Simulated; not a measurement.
# YZnPb: the cost of one run

Method: DFT PBE, scalar-relativistic, plane waves, PAW.

## 1. The structure to begin with

It takes space group P-6m2 (No. 187, hexagonal). Conventional cell: a = 4.108 Å, b = 4.108 Å, c = 4.052 Å, α = 90.00°, β = 90.00°, γ = 120.00°. Y (site symmetry -6m2) has 6 Zn at 3.12 Å and 6 Si at 3.12 Å as nearest neighbours. Zn (site symmetry -6m2) has 3 Si at 2.37 Å as nearest neighbours. Around Si (site symmetry -6m2) lie 3 Zn at 2.37 Å and 6 Y at 3.12 Å.

As a file:

```cif
data_structure
_symmetry_space_group_name_H-M 'P 1'
_symmetry_Int_Tables_number 1
_cell_length_a 4.1083
_cell_length_b 4.1083
_cell_length_c 4.0518
_cell_angle_alpha 90.000
_cell_angle_beta 90.000
_cell_angle_gamma 120.000
_cell_volume 59.22
loop_
_atom_site_label
_atom_site_type_symbol
_atom_site_fract_x
_atom_site_fract_y
_atom_site_fract_z
_atom_site_occupancy
Y1 Y 0.00000 0.00000 0.00000 1
Zn1 Zn 0.33333 0.66667 0.50000 1
Si1 Si 0.66667 0.33333 0.50000 1
```

It goes back to an entry of the Materials Project, which need not be the stable form.

This cell was relaxed beforehand with the same method: volume 19.74 Å³/atom, gap on the mesh none (metal).

## 2. Si → Pb: the starting cell

YZnPb starts from the relaxed positions of YZnSi, with all lengths scaled by 1.056, a guess from tabulated radii.

## 3. A first look at the start (YZnPb)

The input, input.yaml:

```yaml
crystal:
  lattice:
    - [4.3376790455, 0.0, 0.0]
    - [-2.1688395227, 3.7565402469, 0.0]
    - [0.0, 0.0, 4.2780686895]
  atoms:
    - { symbol: "Y", position: [0.0, 0.0, 0.0] }
    - { symbol: Zn, position: [0.3333333333, 0.6666666667, 0.5] }
    - { symbol: Pb, position: [0.6666666667, 0.3333333333, 0.5] }
basis:
  ecutwfc: 420
kpoints:
  mp_grid: { grid: [6, 6, 4] }
hamiltonian:
  xc: pbe
scf:
  occupations: { method: gaussian, width: 0.1 }
output:
  forces: true
  stress: true
  eigenvalues: true
```

What time and memory should one allow on 1 thread of an x86-64 CPU, shared host?

About 1 s, with a peak of 0.43 GiB.
